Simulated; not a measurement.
# BiTeBr (1T monolayer (Janus) type, one sheet): Wannier inputs, tried as typed

Which of these Wannier inputs for BiTeBr (1T monolayer (Janus) type, one sheet) end well? Each is run as it stands.

Program: an electronic-structure code. Level of theory: plane waves, PAW; the settings change from run to run, as each input shows. These are calculated values, not measurements.

## (1) The structure to begin with

It takes space group P3m1 (No. 156, trigonal). The conventional cell has a = 4.321 Å, b = 4.321 Å, c = 30.527 Å, α = 90.00°, β = 90.00°, γ = 120.00°. Bi (site symmetry 3m) is surrounded by 3 Te at 3.04 Å and 3 Br at 3.08 Å. Around Te (site symmetry 3m) lie 3 Bi at 3.04 Å. Br (site symmetry 3m) is surrounded by 3 Bi at 3.08 Å.

Coordinates:

```cif
data_structure
_symmetry_space_group_name_H-M 'P3m1'
_symmetry_Int_Tables_number 156
_cell_length_a 4.3207
_cell_length_b 4.3207
_cell_length_c 30.5273
_cell_angle_alpha 90.000
_cell_angle_beta 90.000
_cell_angle_gamma 120.000
_cell_volume 493.54
loop_
_atom_site_label
_atom_site_type_symbol
_atom_site_symmetry_multiplicity
_atom_site_Wyckoff_symbol
_atom_site_fract_x
_atom_site_fract_y
_atom_site_fract_z
_atom_site_occupancy
Bi1 Bi 1 a 0.00000 0.00000 0.29565 1
Te1 Te 1 b 0.33333 0.66667 0.35248 1
Br1 Br 1 c 0.66667 0.33333 0.23632 1
```

Cell and atoms come from an earlier r2SCAN relaxation. The cell holds one sheet and vacuum, and is periodic in the plane alone; ε, where given, is a mean over the whole height of the cell, so ε₂ and ε₁ − 1 scale inversely with that height and aren't the sheet's own values. No run includes spin-orbit coupling, which matters for Bi, Te.

## (2) Input 1

input.yaml

```yaml
crystal:
  lattice:
    - [4.320666641, 0.0, 0.0]
    - [-2.1603333205, 3.7418070724, 0.0]
    - [0.0, 0.0, 30.5273283952]
  atoms:
    - { symbol: Bi, position: [0.0, 0.0, 0.295651734] }
    - { symbol: Te, position: [0.3333333333, 0.6666666667, 0.3524781234] }
    - { symbol: Br, position: [0.6666666667, 0.3333333333, 0.2363235626] }
  periodic: [true, true, false]
kpoints:
  mp_grid: { grid: [6, 6, 1] }
  band_path:
    path:
      - [0, 0, 0]
      - [0.5, 0, 0]
      - [0.3333333333333, 0.3333333333333, 0]
      - [0, 0, 0]
    npoints: 10
hamiltonian:
  xc: pbe
scf:
  occupations: { method: fixed }
  n_extra_bands: 12
output:
  forces: false
  stress: false
  eigenvalues: true
  wannier:
    kmesh: [1, 1, 1]
    projections:
      - { species: Br, l: s, shell: 4 }
      - { species: Br, l: p, shell: 4 }
      - { species: Te, l: s, shell: 5 }
      - { species: Te, l: p, shell: 5 }
      - { species: Bi, l: s, shell: 6 }
      - { species: Bi, l: p, shell: 6 }
    minimise: true
    write_hr: true
    conv_tol: 1.0e-08
    max_iter: 1000
    disentanglement: { window: [-32.19, 11.46], frozen_window: [-14.19, -3.04] }
```

Launch:

```
dft run input.yaml --threads 4 --pin off --max-ram 5529MiB --backend cpu --events-out ev --progress --plain --runs-dir out
```

The program printed:

```text
Warning: RAYON_NUM_THREADS=4 ignored (pool sized by the plan → 4); use --threads N
scf.n_extra_bands = 12 over 19 filled bands (N_el = 38.0): the run solves 31 bands
Engine: dft, x86_64-unknown-linux-gnu
Pseudopotentials: kind: paw
Pseudopotential: Bi, paw, valence charge 15, recommended cutoff 420 eV (normal), Bi.paw
Pseudopotential: Te, paw, valence charge 16, recommended cutoff 420 eV (normal), Te.paw
Pseudopotential: Br, paw, valence charge 7, recommended cutoff 420 eV (normal), Br.paw
Functional definition: PBE
  parameter kappa = 0.804
  parameter beta = 0.06672455060314922
  exchange = pbe_x(kappa = kappa, mu = beta*pi^2/3)
  correlation = pbe_c(beta = beta)
Crystal: 3 atoms, lattice volume = 493.538 Å³
Basis set: ecut = 420 eV, 9661 PW (Γ)
Bands: 31, of which v1, the nominal top of the filled ones, is band 19 counted from 1 (18 counted from 0)
Symmetry: 6 space group operations
Space group: P3m1 (ITA 156), of the structure as read, at distance tolerance 7.9e-5 Å
k-points: 7 of 36 (time reversal used)
Non-local potential: Bi, projectors of the file, l = 0: 2, l = 1: 2, l = 2: 2, l = 3: 2
Non-local potential: Te, projectors of the file, l = 0: 2, l = 1: 2, l = 2: 2, l = 3: 2
Non-local potential: Br, projectors of the file, l = 0: 2, l = 1: 2, l = 2: 2
PAW form: soft (Blöchl's): semilocal exchange-correlation on the pseudo side does not see the compensation charge
PAW one-centre angular grid: Bi, 590 points (default); XC on 64 Gauss nodes
PAW one-centre angular grid: Te, 590 points (default); XC on 64 Gauss nodes
PAW one-centre angular grid: Br, 110 points (default); XC on 64 Gauss nodes
Initial density: superposition of atomic densities (neutral atoms: chi_scale 0, normalization atom), corrected by the library's trained network
Initial wavefunctions: pseudopotential atomic-orbital guess
Functional: x = pbe(κ = 0.804, μ = 0.2195149727645171), c = pbe(β = 0.06672455060314922)
SCF iter   1: F=—  HF=-22161.185189 eV  |F-HF|=—  |Δ(HF+E_count)|=         —  Δρ=1.07e-3  dr2=1.09e-1  ethr=1.77e-3  ⟨swp⟩=6.3  Hψ=987  notcnv=0  defer=65
preconditioner: auto → Resta (q_TF=auto, 1.780 Å⁻¹)  ε∞=1.4  [insulator: Δε(μ)=1.669 eV  Ē_g=11.570 eV  n_scr=46 (ndim 8)  ℏωp=7.1 eV  f_vac=0.758  ε∞_Penn≈1.4  vacuum switching on, ρ_ref=9.7e-3 e/Å³]
SCF iter   2: F=—  HF=-22161.265092 eV  |F-HF|=—  |Δ(HF+E_count)|=   7.99e-2  Δρ=3.81e-3  dr2=1.01e0  ethr=2.88e-4  ⟨swp⟩=5.0  Hψ=522  notcnv=0  defer=69  recentre
SCF iter   3: F=—  HF=-22161.175516 eV  |F-HF|=—  |Δ(HF+E_count)|=   8.96e-2  Δρ=3.99e-4  dr2=3.22e-3  ethr=2.88e-4  ⟨swp⟩=4.9  Hψ=335  notcnv=0  defer=69
SCF iter   4: F=—  HF=-22161.175884 eV  |F-HF|=—  |Δ(HF+E_count)|=   3.68e-4  Δρ=1.81e-4  dr2=1.55e-4  ethr=8.48e-6  ⟨swp⟩=3.1  Hψ=403  notcnv=0  defer=70
SCF iter   5: F=—  HF=-22161.176058 eV  |F-HF|=—  |Δ(HF+E_count)|=   1.73e-4  Δρ=6.65e-5  dr2=2.52e-5  ethr=4.09e-7  ⟨swp⟩=3.4  Hψ=339  notcnv=0  defer=68
SCF iter   6: F=—  HF=-22161.176202 eV  |F-HF|=—  |Δ(HF+E_count)|=   1.45e-4  Δρ=2.86e-5  dr2=3.82e-6  ethr=6.63e-8  ⟨swp⟩=2.4  Hψ=293  notcnv=0  defer=67
SCF iter   7: F=—  HF=-22161.176207 eV  |F-HF|=—  |Δ(HF+E_count)|=   4.61e-6  Δρ=8.63e-6  dr2=2.67e-7  ethr=1.01e-8  ⟨swp⟩=2.6  Hψ=324  notcnv=0  defer=66
SCF iter   8: F=-22161.176207 eV  HF=-22161.176207 eV  |F-HF|=2.00e-8  |Δ(HF+E_count)|=   3.03e-7  Δρ=1.67e-6  dr2=1.55e-8  ethr=2.63e-10  ⟨swp⟩=25.0  Hψ=2162  notcnv=0
SCF 1 converged in 8 iterations: F = -22161.176207 eV  dr2 = 1.55e-8
NSCF: frozen V_eff on 31 k-points
NSCF: frozen V_eff on 1 k-points
NSCF: frozen V_eff on 1 k-points
NSCF: frozen V_eff on 1 k-points
NSCF: frozen V_eff on 1 k-points
SCF converged after 8 iterations
Free energy (F): -22161.176207 eV
Harris-Foulkes:  -22161.176207 eV  (|F-HF|=2.00e-8)
Internal energy: -22161.176207 eV  (E = F + TS)
E sigma→0 (E₀):  -22161.176207 eV
Fermi energy:    -6.188693 eV
--- Per-component energies (eV) ---
  E_band       = -899.664377
  E_kinetic    = 613.575845
  E_local      = -51831.607808  (includes V_loc(G=0)·N_el)
  E_nonlocal   = 321.740919
  E_hartree    = 25512.580323
  E_xc         = -539.696295
  E_vxc        = -351.121802  (∫ρ·V_xc dr)
  E_paw        = -17571.684732  (= ΣΔE_a)
  E_vpaw       = -677.401481  (= ΣTr[D̂ρ^β])
  E_aug_tail   = -0.000617  (compensation charges beyond the density's cutoff)
  E_ewald      = 21333.916159
  E_smearing   = -0.000000  (= −TS)
  E_closure    = -0.000000  (closes the sum)
  Σ components = -22161.176207   (vs F -22161.176207, Δ=0.00e0)
--- Band table (eV; the first three rows and the last of 7) ---
  k-point 0: bands = ["-41.7415", "-41.7415", "-41.7220", "-41.7220", "-41.7133", "-28.4920", "-28.4920", "-28.4843", "-28.4787", "-28.4787", "-20.1995", "-17.7141", "-14.0574", "-7.7976", "-7.6735", "-7.6735", "-6.5253", "-6.3995", "-6.3995", "-4.5435", "-3.5416", "-3.5416", "-0.8717 (-0.8752°)", "-0.2038", "0.2157", "0.7921", "1.2624", "1.4211", "1.7335", "1.7335", "1.9512"]
  k-point 1: bands = ["-41.7414", "-41.7411", "-41.7221", "-41.7220", "-41.7131", "-28.4942", "-28.4883", "-28.4822", "-28.4808", "-28.4790", "-20.1114", "-17.5366", "-14.2461", "-8.4879", "-7.9419", "-7.9247", "-7.1913", "-6.5701", "-6.1887", "-3.9787", "-3.1647", "-3.1086", "-0.5780 (-0.5813°)", "0.1168", "0.3727", "0.6320", "1.2097", "1.4568", "1.7780", "2.0522", "2.2889"]
  k-point 2: bands = ["-41.7414", "-41.7404", "-41.7223", "-41.7221", "-41.7127", "-28.5003", "-28.4852", "-28.4832", "-28.4770", "-28.4762", "-19.9256", "-17.0500", "-14.8201", "-9.4838", "-8.4623", "-8.3567", "-7.2334", "-6.8162", "-6.6808", "-3.6984", "-2.6996", "-2.4055", "-0.4414 (-0.4414°)", "0.3794 (0.3758°)", "0.9435", "1.4253", "1.8674", "2.0693", "2.6118", "2.8799", "3.1754"]
  k-point 6: bands = ["-41.7407", "-41.7405", "-41.7223", "-41.7223", "-41.7125", "-28.4945", "-28.4910", "-28.4801", "-28.4798", "-28.4747", "-19.7825", "-16.1729", "-15.7742", "-9.5429", "-9.2144", "-9.1282", "-7.4110", "-7.0722", "-6.5725", "-3.0888", "-2.2911", "-2.1107", "0.9575", "1.4431 (1.4431°)", "1.4585 (1.4585°)", "2.0116 (2.0115°)", "2.0350 (2.0350°)", "2.5954 (2.5943°)", "2.8186 (2.8155°)", "3.1811", "3.3778"]
  ° read free of the cell's end (the report's vacuum.weakly_bound_levels)
Wannier search: line search 1 of at most 1000: gauge-dependent spread (as the search counts it) 4.5191179 Å², largest recent change 1.3e0 Å² and fall left 2.3e-2 Å² against conv_tol 1.0e-8 Å², 0 stops escaped
Wannier search: line search 100 of at most 1000: gauge-dependent spread (as the search counts it) 2.1472360 Å², largest recent change 7.7e-4 Å² and fall left 1.1e-3 Å² against conv_tol 1.0e-8 Å², 1 stop escaped
Wannier search: line search 200 of at most 1000: gauge-dependent spread (as the search counts it) 2.0764211 Å², largest recent change 3.1e-6 Å² and fall left 8.2e-7 Å² against conv_tol 1.0e-8 Å², 1 stop escaped
Wannier search: line search 300 of at most 1000: gauge-dependent spread (as the search counts it) 2.0763857 Å², largest recent change 3.8e-8 Å² and fall left 3.2e-9 Å² against conv_tol 1.0e-8 Å², 1 stop escaped
WARN: <dir> 14 periodic images of 14 elements of H(R) lie 4.88e-4 to 1.95e-3 Å beyond their element's nearest image, near the 9.77e-4 Å window within which an element is shared among its images; whether they share it moves the interpolated H(k) by 3.3e-1 eV (Frobenius norm, root mean square over the Brillouin zone); at the model's own mesh points H(k) does not change
```

Wall time 10 s (4 threads of Intel Xeon 6975P-C (Granite Rapids), shared host); peak memory 0.84 GiB.

The windows are typed on the program's own energy scale, on which the last band filled by count tops at -6.16 eV.

The head of wannier.spreads.toml:

```toml
omega_i_ang2 = 10.27011635271812
omega_d_ang2 = 0.006234580421112723
omega_od_ang2 = 2.0721032781475497
omega_total_ang2 = 12.348454211286782
least_projectability = 0.9608621659011863
b_vectors_match_mmn = true
n_iter = 333
converged = true
rejected_fitted_steps = 10
dis_converged = true
dis_n_iter = 299
dis_n_moved = 0
```

The functions (centres in Å, on-site energies from the top of the filled bands):

```csv
n,x,y,z,spread (Å²),on-site (eV),nearest atoms,distance (Å)
1,2.162,1.246,7.848,0.697,-7.348,Br3,0.63
2,2.161,1.244,6.598,0.726,-7.317,Br3,0.62
3,2.153,1.260,7.273,0.851,-1.206,Br3,0.06
4,2.162,1.230,7.273,0.853,-1.195,Br3,0.06
5,0.033,2.545,10.659,1.073,0.505,Te2,0.12
6,-0.006,2.475,11.438,1.134,-4.798,Te2,0.68
7,-0.035,2.499,10.659,1.072,0.495,Te2,0.11
8,-0.007,2.470,10.065,1.016,-5.007,Te2,0.70
9,-0.019,-0.012,9.110,1.272,1.551,Bi1,0.09
10,0.000,0.026,9.784,1.189,-4.252,Bi1,0.76
11,0.019,-0.012,9.110,1.272,1.552,Bi1,0.09
12,0.000,-0.001,8.317,1.194,-4.590,Bi1,0.71
```

Along the path each interpolated band stays within 0.29, 1.27, 1.71, 0.63, 0.56, 0.34, 0.38, 0.42, 0.59, 1.60, 0.81, 0.46 eV of the nearest computed level, from the lowest band up; bands outside the frozen window needn't match, and between the mesh's points a coarse mesh lets the others stray too.

Misses of an eV or more mean that the model does not follow those bands.

**Diagnosis.** The run ends without an error, but its result can't be used. The Wannier mesh is a single point. To mend it, use at least a few divisions an axis.

## (3) Input 2

input.yaml, as its differences from that of step 2:

```diff
@@ -23,3 +23,3 @@
   occupations: { method: fixed }
-  n_extra_bands: 12
+  n_extra_bands: 6
 output:
@@ -29,10 +29,4 @@
   wannier:
-    kmesh: [1, 1, 1]
-    projections:
-      - { species: Br, l: s, shell: 4 }
-      - { species: Br, l: p, shell: 4 }
-      - { species: Te, l: s, shell: 5 }
-      - { species: Te, l: p, shell: 5 }
-      - { species: Bi, l: s, shell: 6 }
-      - { species: Bi, l: p, shell: 6 }
+    kmesh: [2, 2, 1]
+    projections: [{ species: Br, l: p, shell: 4 }]
     minimise: true
@@ -41,2 +35,5 @@
     max_iter: 1000
-    disentanglement: { window: [-32.19, 11.46], frozen_window: [-14.19, -3.04] }
+  write_density: true
+  write_potential: true
+  elf: true
+  volumetric_format: npy
```

Launch:

```
dft run input.yaml --threads 4 --pin off --max-ram 5529MiB --backend cpu --events-out ev --progress --plain --runs-dir out
```

The program printed:

```text
Warning: RAYON_NUM_THREADS=4 ignored (pool sized by the plan → 4); use --threads N
scf.n_extra_bands = 6 over 19 filled bands (N_el = 38.0): the run solves 25 bands
[... 10 set-up lines as earlier in the session ...]
Crystal: 3 atoms, lattice volume = 493.538 Å³
Basis set: ecut = 420 eV, 9661 PW (Γ)
Bands: 25, of which v1, the nominal top of the filled ones, is band 19 counted from 1 (18 counted from 0)
[... 2 set-up lines as earlier in the session ...]
k-points: 7 of 36 (time reversal used)
[... 10 set-up lines as earlier in the session ...]
SCF iter   1: F=—  HF=-22161.185108 eV  |F-HF|=—  |Δ(HF+E_count)|=         —  Δρ=1.07e-3  dr2=1.09e-1  ethr=1.77e-3  ⟨swp⟩=7.0  Hψ=970  notcnv=0  defer=24
preconditioner: auto → Resta (q_TF=auto, 1.780 Å⁻¹)  ε∞=1.5  [insulator: Δε(μ)=1.669 eV  Ē_g=9.843 eV  n_scr=46 (ndim 8)  ℏωp=7.1 eV  f_vac=0.758  ε∞_Penn≈1.5  vacuum switching on, ρ_ref=7.0e-3 e/Å³]
SCF iter   2: F=—  HF=-22161.246078 eV  |F-HF|=—  |Δ(HF+E_count)|=   6.10e-2  Δρ=3.43e-3  dr2=7.91e-1  ethr=2.88e-4  ⟨swp⟩=5.0  Hψ=487  notcnv=0  defer=27  recentre
SCF iter   3: F=—  HF=-22161.175240 eV  |F-HF|=—  |Δ(HF+E_count)|=   7.08e-2  Δρ=4.09e-4  dr2=2.82e-3  ethr=2.88e-4  ⟨swp⟩=4.1  Hψ=257  notcnv=0  defer=27
SCF iter   4: F=—  HF=-22161.175952 eV  |F-HF|=—  |Δ(HF+E_count)|=   7.12e-4  Δρ=1.93e-4  dr2=3.09e-4  ethr=7.42e-6  ⟨swp⟩=4.1  Hψ=429  notcnv=0  defer=27
SCF iter   5: F=—  HF=-22161.176041 eV  |F-HF|=—  |Δ(HF+E_count)|=   8.89e-5  Δρ=9.43e-5  dr2=3.68e-5  ethr=8.13e-7  ⟨swp⟩=2.7  Hψ=280  notcnv=0  defer=27
SCF iter   6: F=—  HF=-22161.176203 eV  |F-HF|=—  |Δ(HF+E_count)|=   1.62e-4  Δρ=2.87e-5  dr2=6.55e-6  ethr=9.70e-8  ⟨swp⟩=3.3  Hψ=398  notcnv=0  defer=26
SCF iter   7: F=—  HF=-22161.176207 eV  |F-HF|=—  |Δ(HF+E_count)|=   3.38e-6  Δρ=9.64e-6  dr2=3.93e-7  ethr=1.72e-8  ⟨swp⟩=3.6  Hψ=344  notcnv=0  defer=26
SCF iter   8: F=-22161.176207 eV  HF=-22161.176207 eV  |F-HF|=3.02e-8  |Δ(HF+E_count)|=   4.26e-7  Δρ=2.16e-6  dr2=2.37e-8  ethr=2.63e-10  ⟨swp⟩=22.6  Hψ=1305  notcnv=0
SCF 1 converged in 8 iterations: F = -22161.176207 eV  dr2 = 2.37e-8
NSCF: frozen V_eff on 31 k-points
NSCF: frozen V_eff on 4 k-points
WARN: The output density's exchange-correlation potential varies sharply where the density is thin. Do not read a vacuum level from v_tot or v_xc, or from such a field of the output density. On a cell that repeats whose density bears no net charge and no dipole along the vacuum's axis use v_es (v_loc + v_h of the components); under efield.dipole_correction with no amplitude use v_es + v_field, which holds any external_charges[].barrier, or the levels of the report's work_function block, which leave it out; under a non-zero efield.amplitude the vacuum is tilted and has no level; on a cell that repeats and bears such a dipole with no correction it is tilted too, and efield.dipole_correction with no amplitude gives each side of its ramp a level where efield: is served; in a cell that repeats whose density bears a net charge (total_charge, or a fill off its count) it is curved and has none; of a slab under crystal.periodic whose density bears no net charge use v_es, which has a level on each side, short of where the two are joined; of another it falls or rises all the way out and has none; of a slab beside external_charges read slab_vacuum_level instead, which it has where they leave it neutral. The grid or the basis barely resolves most such structure, and the values can differ between equally converged runs; as a rule a tighter scf.convergence.dr2_threshold does not remove it. Where the density itself ripples (under the LDA too) a higher basis.ecutwfc lessens it. The files hold the spikes' plane waves up to the density's cutoff. Files: v_tot_of_output_density and the like, and their columns of v_z.tsv (output.write_potential); v_xc_of_output_density and the like, and their columns of v_comp_z.tsv (output.write_potential_components). Measured: with its Gaussian average of σ = 0.25 Å subtracted twice, the exchange-correlation potential is over 0.1 eV at 2159 of the grid points where the equally averaged density (valence and model cores) is under 1e-3 e/Å³, and 1.60 eV at the most among them, at an averaged density of 4.6e-4 e/Å³. The input density's (outcome.potential() and, of a run that writes arrays, v_tot and v_xc) is over 0.1 eV, so measured, at 2174 points of its own thin density, 1.61 eV at the most. See output.write_potential in the manual, Limitations
SCF converged after 8 iterations
Free energy (F): -22161.176207 eV
Harris-Foulkes:  -22161.176207 eV  (|F-HF|=3.02e-8)
Internal energy: -22161.176207 eV  (E = F + TS)
E sigma→0 (E₀):  -22161.176207 eV
Fermi energy:    -6.188687 eV
--- Per-component energies (eV) ---
  E_band       = -899.662312
  E_kinetic    = 613.576205
  E_local      = -51831.604557  (includes V_loc(G=0)·N_el)
  E_nonlocal   = 321.740193
  E_hartree    = 25512.577271
  E_xc         = -539.696394
  E_vxc        = -351.121929  (∫ρ·V_xc dr)
  E_paw        = -17571.684468  (= ΣΔE_a)
  E_vpaw       = -677.400928  (= ΣTr[D̂ρ^β])
  E_aug_tail   = -0.000617  (compensation charges beyond the density's cutoff)
  E_ewald      = 21333.916159
  E_smearing   = -0.000000  (= −TS)
  E_closure    = -0.000000  (closes the sum)
  Σ components = -22161.176207   (vs F -22161.176207, Δ=0.00e0)
--- Band table (eV; the first three rows and the last of 7) ---
  k-point 0: bands = ["-41.7414", "-41.7414", "-41.7219", "-41.7219", "-41.7132", "-28.4919", "-28.4919", "-28.4842", "-28.4786", "-28.4786", "-20.1995", "-17.7141", "-14.0573", "-7.7976", "-7.6735", "-7.6735", "-6.5253", "-6.3994", "-6.3994", "-4.5435", "-3.5416", "-3.5416", "-0.8718 (-0.8752°)", "-0.2036", "0.2156"]
  k-point 1: bands = ["-41.7414", "-41.7410", "-41.7220", "-41.7219", "-41.7130", "-28.4941", "-28.4882", "-28.4821", "-28.4807", "-28.4789", "-20.1114", "-17.5366", "-14.2461", "-8.4879", "-7.9419", "-7.9247", "-7.1913", "-6.5701", "-6.1887", "-3.9787", "-3.1647", "-3.1086", "-0.5780 (-0.5813°)", "0.1170", "0.3727"]
  k-point 2: bands = ["-41.7413", "-41.7403", "-41.7222", "-41.7220", "-41.7127", "-28.5002", "-28.4851", "-28.4831", "-28.4769", "-28.4761", "-19.9256", "-17.0500", "-14.8201", "-9.4838", "-8.4623", "-8.3567", "-7.2334", "-6.8162", "-6.6808", "-3.6984", "-2.6996", "-2.4055", "-0.4414 (-0.4414°)", "0.3794", "0.9436"]
  k-point 6: bands = ["-41.7406", "-41.7404", "-41.7222", "-41.7222", "-41.7124", "-28.4944", "-28.4909", "-28.4800", "-28.4797", "-28.4746", "-19.7825", "-16.1729", "-15.7742", "-9.5429", "-9.2144", "-9.1282", "-7.4110", "-7.0722", "-6.5724", "-3.0888", "-2.2911", "-2.1107", "0.9575", "1.4431", "1.4585"]
  ° read free of the cell's end (the report's vacuum.weakly_bound_levels)
Wannier search: line search 1 of at most 1000: gauge-dependent spread (as the search counts it) 1.7070145 Å², largest recent change 1.5e-1 Å² and fall left 2.5e-4 Å² against conv_tol 1.0e-8 Å², 0 stops escaped
```

It took 5.6 s on 4 threads of Intel Xeon 6975P-C (Granite Rapids), shared host; peak memory 0.79 GiB.

wannier.win names the bands that the functions span: combinations of 12-16 (counted from 1; 19 are filled). Combinations are drawn from entangled bands, so such a model needn't follow any one band.

The head of wannier.spreads.toml:

```toml
omega_i_ang2 = 11.986235325696956
omega_d_ang2 = 1.3253501714170186
omega_od_ang2 = 0.06226530573040153
omega_total_ang2 = 13.373850802844377
least_projectability = 0.49244975475605623
b_vectors_match_mmn = true
n_iter = 20
converged = true
rejected_fitted_steps = 0
```

The functions (centres in Å, on-site energies from the top of the filled bands):

```csv
n,x,y,z,spread (Å²),on-site (eV),nearest atoms,distance (Å)
1,1.714,0.990,8.253,4.458,-2.521,Br3,1.16
2,2.606,0.990,8.253,4.458,-2.521,Br3,1.16
3,2.160,1.762,8.253,4.458,-2.521,Br3,1.16
```

Along the path each interpolated band stays within 0.22, 0.29, 0.18 eV of the nearest computed level, from the lowest band up.

[end of part 1 of 2]
